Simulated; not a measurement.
# C3H10OSi: molecular dynamics, part 2 of 2

Aim: follow the molecule's vibrations and see whether its bonds hold. The start is relaxed first. Runs: 100 steps of 0.5 fs under a Nosé-Hoover thermostat at 300 K; 100 steps of 0.25 fs at constant energy (fourth-order Milne integrator), with velocities drawn for 200 K; 100 steps of 0.5 fs at constant energy, with velocities drawn for 700 K. SMILES of the start: C[Si](C)(C)O.

RKS LDA/STO-3G. The steps go on from the part before.

**10. Frames and traces**

One step in 8; energies are changes from step 0:

```csv
time (fs),T (K),potential energy change (meV/atom),total energy change (meV/atom)
0.0,200,0.0,0.00
2.0,247,-5.3,0.00
4.0,212,-1.3,0.00
6.0,218,-2.0,0.00
8.0,244,-4.9,0.00
10.0,185,1.6,0.00
12.0,229,-3.3,0.00
14.0,190,1.1,0.00
16.0,235,-3.9,0.00
18.0,260,-6.7,0.00
20.0,194,0.7,0.00
22.0,206,-0.7,0.00
24.0,139,6.8,0.00
25.0,171,3.2,0.00
```

time (fs), T (K) and a bar:
```
      0.0        200 ##############
      1.0        221 ##################
      2.2        250 #########################
      3.2        235 #####################
      4.2        205 ###############
      5.5        204 ##############
      6.5        234 #####################
      7.5        251 #########################
      8.8        217 #################
      9.8        187 ###########
     10.8        198 #############
     12.0        229 ####################
     13.0        218 #################
     14.2        186 ##########
     15.2        201 ##############
     16.2        247 ########################
     17.5        274 ##############################
     18.5        236 ######################
     19.5        197 #############
     20.8        206 ###############
     21.8        211 ################
     22.8        176 ########
     24.0        139 
     25.0        171 #######
```

**11. Snapshots as a file**

Extended XYZ, with forces in eV/Å:

```xyz
15
time_fs=3.5 T=227 dE=-0.0457
Si   -0.009   -0.058    0.027   -1.427   -0.045   -1.019
O     0.137   -0.260    1.699    0.483    0.242    0.371
H    -0.767   -0.620    1.988   -0.428   -0.119    0.104
C     1.665    0.115   -0.637    1.554    0.676   -0.173
H     2.301   -0.728   -0.397    0.317   -0.629    0.054
H     1.688    0.242   -1.738   -0.094    0.132    0.508
H     2.152    0.986   -0.145   -0.218   -0.248   -0.554
C    -0.834    1.551   -0.523   -1.042    0.099    2.899
H    -1.924    1.550   -0.165    1.516    0.336   -1.086
H    -0.311    2.392   -0.005   -0.444   -0.493   -0.055
H    -0.694    1.766   -1.563   -0.414   -0.200   -1.208
C    -0.860   -1.573   -0.730   -0.447    0.759    0.154
H    -1.891   -1.732   -0.324    0.889   -0.139   -0.081
H    -0.982   -1.430   -1.821    0.254   -0.187    0.281
H    -0.191   -2.425   -0.525   -0.499   -0.182   -0.196
15
time_fs=7.2 T=250 dE=-0.0846
Si   -0.009   -0.065    0.036   -1.289    0.460   -2.100
O     0.133   -0.250    1.677   -0.384   -0.477    1.956
H    -0.735   -0.713    2.020    0.706    0.484   -0.539
C     1.680    0.120   -0.643    1.228    0.176    1.895
H     2.283   -0.755   -0.376    0.169   -0.114   -0.169
H     1.715    0.250   -1.709   -0.051    0.270   -0.869
H     2.158    0.985   -0.118   -0.230   -0.488   -0.726
C    -0.840    1.539   -0.505   -0.029    0.072   -0.499
H    -1.884    1.638   -0.193   -0.256   -0.142   -0.276
H    -0.335    2.397   -0.083    0.496    0.404    0.699
H    -0.732    1.734   -1.597   -0.431   -0.648    0.468
C    -0.858   -1.549   -0.727    0.134   -0.236   -0.677
H    -1.861   -1.744   -0.372   -0.603    0.074    0.628
H    -0.983   -1.513   -1.823    0.398    0.365    0.141
H    -0.272   -2.448   -0.519    0.143   -0.199    0.068
15
time_fs=10.8 T=198 dE=0.0029
Si   -0.015   -0.070    0.035   -0.509    0.758   -1.939
O     0.129   -0.242    1.669    1.232    0.447    1.358
H    -0.655   -0.762    2.003   -0.973   -0.532    0.210
C     1.704    0.124   -0.636   -0.200   -2.265   -0.926
H     2.289   -0.796   -0.374   -0.218    0.829   -0.415
H     1.732    0.283   -1.744   -0.099   -0.199    0.880
H     2.151    0.955   -0.160    0.992    1.438    0.722
C    -0.846    1.530   -0.488    0.945    0.988   -1.084
H    -1.874    1.711   -0.254   -1.277   -0.352    0.624
H    -0.316    2.424   -0.090    0.033   -0.589   -0.117
H    -0.810    1.637   -1.602    0.239   -0.264    0.679
C    -0.857   -1.530   -0.729   -0.530   -1.940    0.304
H    -1.875   -1.743   -0.357    0.022    0.557    0.062
H    -0.940   -1.552   -1.813    0.078    0.610   -0.494
H    -0.337   -2.486   -0.507    0.264    0.513    0.137
15
time_fs=14.2 T=186 dE=0.0228
Si   -0.024   -0.071    0.027    0.329    0.777   -1.139
O     0.130   -0.234    1.673   -0.240   -0.584    1.770
H    -0.644   -0.845    1.991    0.433    0.466   -0.352
C     1.728    0.115   -0.633   -0.441    2.015    0.711
H     2.287   -0.772   -0.411    0.846   -0.759    0.162
H     1.738    0.299   -1.710   -0.073   -0.144   -0.213
H     2.221    1.024   -0.156   -0.509   -1.326   -0.457
C    -0.847    1.529   -0.480   -2.504    0.517    0.861
H    -1.964    1.737   -0.254    1.953   -0.798    0.282
H    -0.287    2.400   -0.104    0.024   -0.123   -0.304
H    -0.865    1.512   -1.555    0.537    0.376   -1.139
C    -0.861   -1.528   -0.729   -0.953   -1.301   -0.353
H    -1.892   -1.683   -0.334    0.347    0.453   -0.479
H    -0.888   -1.524   -1.840   -0.198    0.355    0.495
H    -0.370   -2.477   -0.479    0.449    0.077    0.154
15
time_fs=17.8 T=269 dE=-0.1153
Si   -0.031   -0.069    0.014    1.184    0.640    0.092
O     0.132   -0.228    1.689   -0.094   -0.280    0.680
H    -0.608   -0.891    1.951    0.044    0.135    0.002
C     1.749    0.118   -0.624   -0.372   -0.518    0.362
H     2.356   -0.796   -0.440   -0.284    0.517   -0.014
H     1.736    0.299   -1.695   -0.027   -0.045   -0.573
H     2.256    0.986   -0.183   -0.032   -0.105    0.260
C    -0.867    1.532   -0.469    0.817   -1.311   -2.031
H    -1.892    1.684   -0.213   -1.105    0.051    0.761
H    -0.252    2.365   -0.148    0.127    0.532   -0.077
H    -0.864    1.429   -1.589    0.151    0.771    0.807
C    -0.873   -1.538   -0.733    0.546    0.132   -0.083
H    -1.886   -1.576   -0.356   -0.728   -0.212   -0.123
H    -0.856   -1.456   -1.826   -0.245   -0.148    0.013
H    -0.357   -2.457   -0.436    0.019   -0.159   -0.077
15
time_fs=21.5 T=214 dE=-0.0236
Si   -0.033   -0.065    0.000    1.845    0.283    1.249
O     0.133   -0.224    1.711    0.049    0.167   -0.483
H    -0.570   -0.932    1.910   -0.351   -0.297    0.312
C     1.765    0.116   -0.614   -0.825   -0.973   -1.614
H     2.403   -0.777   -0.468   -0.461    0.116    0.114
H     1.732    0.291   -1.724    0.118   -0.049    0.862
H     2.296    0.944   -0.175    0.181    0.810    0.488
C    -0.882    1.524   -0.474    0.835   -0.232   -0.042
H    -1.908    1.625   -0.084    0.303    0.213   -0.247
H    -0.216    2.373   -0.207   -0.719   -0.287    0.070
H    -0.849    1.433   -1.562   -0.641    0.535   -0.391
C    -0.882   -1.548   -0.736   -0.225    0.989    0.649
H    -1.940   -1.488   -0.404    0.472   -0.681   -0.205
H    -0.850   -1.403   -1.814   -0.029   -0.518   -0.417
H    -0.345   -2.451   -0.402   -0.551   -0.077   -0.343
15
time_fs=25.0 T=171 dE=0.0481
Si   -0.026   -0.059   -0.007    1.810   -0.217    1.533
O     0.134   -0.220    1.728   -1.000   -0.787   -0.702
H    -0.563   -0.989    1.903    0.646    0.780    0.015
C     1.773    0.107   -0.617   -0.187    1.725    0.914
H     2.403   -0.753   -0.479    0.232   -1.018    0.351
H     1.741    0.282   -1.684    0.127    0.366   -0.730
H     2.339    0.974   -0.123   -1.144   -1.133   -0.747
C    -0.887    1.512   -0.481   -0.973   -0.186    0.687
H    -1.916    1.597    0.016    1.537    0.141   -1.130
H    -0.250    2.366   -0.251   -0.073    0.337    0.563
H    -0.906    1.501   -1.569   -0.837    0.068   -0.498
C    -0.891   -1.547   -0.734   -0.086    1.447   -0.753
H    -1.956   -1.482   -0.467    0.139   -0.570    0.171
H    -0.850   -1.412   -1.838    0.112   -0.571    0.479
H    -0.390   -2.460   -0.406   -0.304   -0.382   -0.154
```

On run 2: The temperature starts at 200 K and averages 206 K in the second half, where it ranges from 139 to 275 K. The total energy strays from its start by at most 0.00 meV/atom, under 0.1 % of the mean kinetic energy, so a step of 0.25 fs is short enough over this time. The bonding pattern survives the run.

**12. Run 3**

100 steps of 0.5 fs at constant energy, with velocities drawn for 700 K, from the relaxed start.

input.yaml reads:

```yaml
crystal:
  periodic: [false, false, false]
  atoms:
    - { symbol: Si, position_ang: [0.007183, -0.052192, 0.007772] }
    - { symbol: O, position_ang: [0.149371, -0.225441, 1.702065] }
    - { symbol: H, position_ang: [-0.828013, -0.278748, 2.01382] }
    - { symbol: C, position_ang: [1.759922, 0.050719, -0.611593] }
    - { symbol: H, position_ang: [2.323817, -0.855616, -0.355065] }
    - { symbol: H, position_ang: [1.781419, 0.163698, -1.703529] }
    - { symbol: H, position_ang: [2.284942, 0.90945, -0.173214] }
    - { symbol: C, position_ang: [-0.937077, 1.497454, -0.460003] }
    - { symbol: H, position_ang: [-1.976118, 1.462681, -0.106018] }
    - { symbol: H, position_ang: [-0.466306, 2.395756, -0.039465] }
    - { symbol: H, position_ang: [-0.961838, 1.611462, -1.552095] }
    - { symbol: C, position_ang: [-0.871784, -1.511238, -0.773504] }
    - { symbol: H, position_ang: [-1.908746, -1.597254, -0.421751] }
    - { symbol: H, position_ang: [-0.899885, -1.396766, -1.865606] }
    - { symbol: H, position_ang: [-0.358587, -2.455464, -0.548115] }
basis:
  gaussian: { orbitals: STO-3G }
hamiltonian:
  xc: lda
md:
  timestep: 0.5
  n_steps: 100
  ensemble: nve
  temperature: 700.0
  initial_velocities: maxwell_boltzmann
  seed: 746
```

Command:

```sh
$ dft run input.yaml --threads 1 --pin off --max-ram 2048MiB --backend cpu --events-out ev --progress --plain --runs-dir out
```

What it wrote, cut to the lines that bear on the results:

```text
Warning: RAYON_NUM_THREADS=1 ignored (pool sized by the plan → 1); use --threads N
[...]
Functional definition: SPW92
[...]
560 factors; integrals over basis functions are off by at most 1.6e-5 eV
[...]
mean field -12962.88907071 eV, -476.3773867869 hartree, gradient 4.3e-5 eV, S^2 0.000000; 0 other end points of the search recorded, 0 dependent functions left out
[...]
reference -12962.88909731 eV, -476.3773877644 hartree; 25, 25 occupied and 14, 14 virtual orbitals, 560 factors
[...]
md step    36: t =    18.00 fs  T =   465.7 K  F+E_penalty+E_count = -12962.48981246 eV  E_kin = 0.782591 eV  conserved = -12961.70722169 eV  (24 SCF iters)
[...]
md step    47: t =    23.50 fs  T =   319.4 K  F+E_penalty+E_count = -12962.24489356 eV  E_kin = 0.536755 eV  conserved = -12961.70813811 eV  (26 SCF iters)
md step    48: t =    24.00 fs  T =   319.6 K  F+E_penalty+E_count = -12962.24561486 eV  E_kin = 0.537013 eV  conserved = -12961.70860210 eV  (25 SCF iters)
```

**13. More of the same log: dynamics from the start**

Output, continued, cut to the lines that bear on the results:

```text
md step    49: t =    24.50 fs  T =   312.8 K  F+E_penalty+E_count = -12962.23440395 eV  E_kin = 0.525705 eV  conserved = -12961.70869848 eV  (26 SCF iters)
[...]
md step    62: t =    31.00 fs  T =   334.0 K  F+E_penalty+E_count = -12962.26857045 eV  E_kin = 0.561234 eV  conserved = -12961.70733619 eV  (26 SCF iters)
[...]
Atom 11 at    -0.854339    -1.559332    -0.692354 Å, force     0.695985     0.735124    -0.903300 eV/Å
Atom 12 at    -1.912586    -1.467543    -0.578476 Å, force    -1.310307     0.045442    -0.086564 eV/Å
Atom 13 at    -0.616153    -1.821547    -1.741302 Å, force    -0.046596     0.304870     0.416679 eV/Å
Atom 14 at    -0.540564    -2.358070    -0.064644 Å, force     0.399164    -1.462106     0.655806 eV/Å
Dipole moment:    -0.211174    -0.102530    -0.144395 e Å
```

Run time: 100 s. Hardware: 1 thread of AMD EPYC 9R45 (Zen 5), shared host; peak memory 0.12 GiB.

**14. What the atoms did**

One step in 8; energies are changes from step 0:

```
time (fs)  T (K)  potential energy change (meV/atom)  total energy change (meV/atom)
      0.0    700                                 0.0                            0.00
      4.0    445                                28.9                            0.32
      8.0    229                                53.3                            0.54
     12.0    280                                47.5                            0.52
     16.0    469                                26.2                            0.28
     20.0    504                                22.2                            0.18
     24.0    320                                42.9                            0.28
     28.0    287                                46.6                            0.34
     32.0    328                                42.0                            0.33
     36.0    297                                45.5                            0.29
     40.0    285                                46.8                            0.34
     44.0    291                                46.2                            0.36
     48.0    360                                38.4                            0.29
     50.0    361                                38.3                            0.33
```

time (fs), T (K) and a bar:
```
      0.0        700 ##############################
      2.0        486 ###############
      4.5        460 ##############
      6.5        295 ##
      8.5        279 #
     11.0        325 ####
     13.0        329 #####
     15.0        496 ################
     17.5        435 ############
     19.5        531 ###################
     21.5        359 #######
     24.0        320 ####
     26.0        259 
     28.5        319 ####
     30.5        342 ######
     32.5        326 #####
     35.0        314 ####
     37.0        269 #
     39.0        284 ##
     41.5        290 ##
     43.5        281 #
     45.5        325 ####
     48.0        360 #######
     50.0        361 #######
```

**15. Snapshots as a file**

Positions (Å) and forces (eV/Å):

```xyz
15
time_fs=7.0 T=235 dE=0.7906
Si   -0.025   -0.031   -0.039    2.189   -2.777    4.676
O     0.137   -0.263    1.755    2.258    0.877   -2.907
H    -0.775   -0.445    2.086   -2.301   -0.372    0.367
C     1.709    0.080   -0.619    1.532   -1.132    2.542
H     2.418   -0.776   -0.381   -1.331    0.795   -0.340
H     1.672    0.223   -1.648    0.296    0.318   -2.770
H     2.181    0.952   -0.172    0.156    0.481    0.048
C    -0.854    1.468   -0.460   -1.215    2.229   -1.869
H    -1.858    1.531   -0.047   -0.340    0.189    0.336
H    -0.289    2.379   -0.200   -0.173   -0.281    0.129
H    -0.994    1.494   -1.564    0.083    0.109    0.449
C    -0.836   -1.516   -0.739   -0.210    0.374    1.596
H    -1.863   -1.425   -0.422   -0.845   -0.799    0.279
H    -0.844   -1.428   -1.770   -0.034    0.158   -3.032
H    -0.374   -2.471   -0.501   -0.063   -0.170    0.498
15
time_fs=14.5 T=475 dE=0.3805
Si   -0.025   -0.051   -0.014    1.073   -0.596    2.832
O     0.129   -0.289    1.752    0.319    0.546   -1.878
H    -0.814   -0.600    1.988   -0.523   -0.141    0.109
C     1.687    0.129   -0.628    0.916   -0.175   -1.217
H     2.317   -0.768   -0.426   -0.151    0.816    0.099
H     1.689    0.282   -1.739   -0.090   -0.204    0.797
H     2.101    1.060   -0.207    0.380   -0.448    0.130
C    -0.824    1.509   -0.506   -0.445    0.562    0.192
H    -1.738    1.683    0.074   -0.204    0.201   -0.306
H    -0.125    2.334   -0.304   -0.212    0.019   -0.213
H    -1.037    1.443   -1.581   -0.203    0.367    0.053
C    -0.832   -1.514   -0.724   -1.841   -1.516   -0.867
H    -1.913   -1.563   -0.421    0.700    0.280   -0.490
H    -0.794   -1.510   -1.858    0.027   -0.251    1.355
H    -0.431   -2.467   -0.308    0.253    0.540   -0.594
15
time_fs=21.5 T=359 dE=0.5794
Si   -0.007   -0.080    0.053   -0.957    2.121   -3.094
O     0.117   -0.304    1.703   -1.851   -0.952    1.443
H    -0.850   -0.738    1.869    1.736    0.760    0.154
C     1.688    0.178   -0.655   -0.270    1.004   -1.615
H     2.287   -0.653   -0.402    1.298   -1.554    0.128
H     1.689    0.295   -1.807   -0.113   -0.110    2.176
H     2.183    1.049   -0.187   -0.287   -0.018   -0.343
C    -0.822    1.572   -0.546   -0.182   -0.665    1.567
H    -1.684    1.908    0.069    0.339   -0.187   -0.250
H    -0.041    2.331   -0.465    0.050    0.292   -0.026
H    -1.148    1.535   -1.581   -0.058   -0.268   -0.437
C    -0.874   -1.547   -0.718    0.571   -0.866   -1.793
H    -1.962   -1.643   -0.528    0.450    0.173    0.052
H    -0.703   -1.679   -1.860   -0.320    0.628    2.095
H    -0.351   -2.404   -0.264   -0.406   -0.359   -0.059
15
time_fs=28.5 T=319 dE=0.6439
Si   -0.001   -0.079    0.076   -1.476    1.571   -4.437
O     0.094   -0.324    1.681   -0.794   -0.887    3.100
H    -0.781   -0.846    1.944    1.166    0.776   -0.394
C     1.709    0.206   -0.668    0.111   -1.122    1.715
H     2.394   -0.627   -0.460   -0.054   -0.152   -0.191
H     1.634    0.332   -1.728   -0.140    0.146   -1.136
H     2.200    1.080   -0.245   -0.124    0.468    0.113
C    -0.817    1.615   -0.552    0.224   -0.617    0.081
H    -1.611    2.094    0.041    0.077   -0.395    0.299
H    -0.013    2.365   -0.646    0.013   -0.190    0.189
H    -1.235    1.529   -1.576    0.171   -0.423    0.289
C    -0.895   -1.605   -0.713    1.880    1.533    1.769
H    -1.951   -1.642   -0.590   -1.326    0.057    0.295
H    -0.652   -1.663   -1.733    0.277    0.068   -2.145
H    -0.425   -2.464   -0.261   -0.004   -0.835    0.452
15
time_fs=35.5 T=309 dE=0.6612
Si   -0.017   -0.054    0.035   -0.096   -0.621    0.620
O     0.079   -0.349    1.725    1.578    1.414   -0.417
H    -0.700   -0.906    2.006   -1.214   -0.681   -0.156
C     1.733    0.207   -0.654    0.491   -1.448    0.806
H     2.500   -0.652   -0.597   -1.313    1.567    0.377
H     1.563    0.373   -1.696   -0.139    0.081   -1.502
H     2.128    1.174   -0.304    0.299   -0.418    0.406
C    -0.801    1.630   -0.547    0.634   -1.556   -0.555
H    -1.510    2.112    0.122   -0.345   -0.057    0.238
H     0.021    2.339   -0.761   -0.259   -0.244    0.084
H    -1.287    1.363   -1.511   -0.021    0.530    0.411
C    -0.871   -1.633   -0.692   -0.927    0.500    0.990
H    -1.988   -1.586   -0.598    0.796    0.283   -0.087
H    -0.650   -1.615   -1.752    0.147   -0.540   -0.696
H    -0.607   -2.625   -0.223    0.370    1.188   -0.518
15
time_fs=43.0 T=278 dE=0.7140
Si   -0.033   -0.038   -0.003    2.033   -1.634    2.504
O     0.079   -0.355    1.774    1.373    1.986   -2.380
H    -0.711   -0.948    1.868   -1.674   -1.264    0.342
C     1.727    0.205   -0.654   -0.258    0.215   -1.098
H     2.508   -0.580   -0.543   -0.777    0.102   -0.010
H     1.535    0.387   -1.763    0.762   -0.135    1.264
H     2.152    1.131   -0.216   -0.231   -0.237   -0.285
C    -0.774    1.588   -0.540   -0.853   -0.641   -0.055
H    -1.421    2.032    0.224    0.118    0.246    0.084
H     0.021    2.275   -0.846   -0.064    0.123    0.125
H    -1.413    1.372   -1.405   -0.048    0.252   -0.222
C    -0.853   -1.612   -0.675   -0.930    0.036   -2.270
H    -1.970   -1.414   -0.607    1.102   -0.769    0.029
H    -0.645   -1.758   -1.809   -0.286    0.442    1.961
H    -0.582   -2.603   -0.209   -0.268    1.278    0.011
15
time_fs=50.0 T=361 dE=0.5741
Si   -0.019   -0.048   -0.002    1.179   -0.392    0.720
O     0.074   -0.339    1.764   -0.794    0.081   -2.115
H    -0.744   -0.990    1.760    0.396    0.258    0.618
C     1.701    0.206   -0.661   -0.917    1.475   -1.464
H     2.335   -0.596   -0.459    1.582   -2.102    0.371
H     1.734    0.407   -1.776   -0.293   -0.282    1.304
H     2.146    1.071   -0.172    0.078    0.420    0.141
C    -0.783    1.529   -0.538   -1.152    1.552    1.107
H    -1.285    2.026    0.324    0.129   -0.195   -0.437
H    -0.018    2.235   -0.867    0.329    0.021   -0.048
H    -1.522    1.496   -1.336   -0.275   -0.460   -0.279
C    -0.854   -1.559   -0.692    0.696    0.735   -0.903
H    -1.913   -1.468   -0.579   -1.310    0.045   -0.087
H    -0.616   -1.821   -1.741   -0.047    0.305    0.417
H    -0.541   -2.358   -0.065    0.399   -1.462    0.656
```

Reading of run 3. The temperature starts at 700 K and averages 308 K in the second half, where it ranges from 243 to 368 K; a mean near half the start is what vibrations about a minimum give, since they share energy equally between motion and strain. The total energy strays from its start by at most 0.63 meV/atom, 1.6 % of the mean kinetic energy, so a step of 0.5 fs is short enough over this time. No bond forms or breaks.

**16. Results**

What follows sums up all 2 parts.

```
                                     quantity                                    value
                      relaxation of the start                 13 moves, 0.210 eV lower
                                run 1: length                      100 steps of 0.5 fs
      run 1: temperature, first and last step                            300 and 101 K
              run 1: temperature, second half             mean 130 K, from 50 to 191 K
         run 1: potential energy, second half  +20 meV/atom from this run's first step
run 1: largest change of the conserved energy                            0.28 meV/atom
                run 1: bonds formed or broken                                        0
                                run 2: length                     100 steps of 0.25 fs
      run 2: temperature, first and last step                            200 and 171 K
              run 2: temperature, second half            mean 206 K, from 139 to 275 K
         run 2: potential energy, second half   -1 meV/atom from this run's first step
    run 2: largest change of the total energy                            0.00 meV/atom
                run 2: bonds formed or broken                                        0
                                run 3: length                      100 steps of 0.5 fs
      run 3: temperature, first and last step                            700 and 361 K
              run 3: temperature, second half            mean 308 K, from 243 to 368 K
         run 3: potential energy, second half  +44 meV/atom from this run's first step
    run 3: largest change of the total energy                            0.63 meV/atom
                run 3: bonds formed or broken                                        0
```

Mean temperatures of the second halves: 130 K, 206 K, 308 K. No bond formed or broke in any run. A run of 50 fs with 15 atoms shows the motion but fixes no equilibrium value. The nuclei move classically, without zero-point motion, which matters most for hydrogen. The basis is very small, so the numbers are rough.
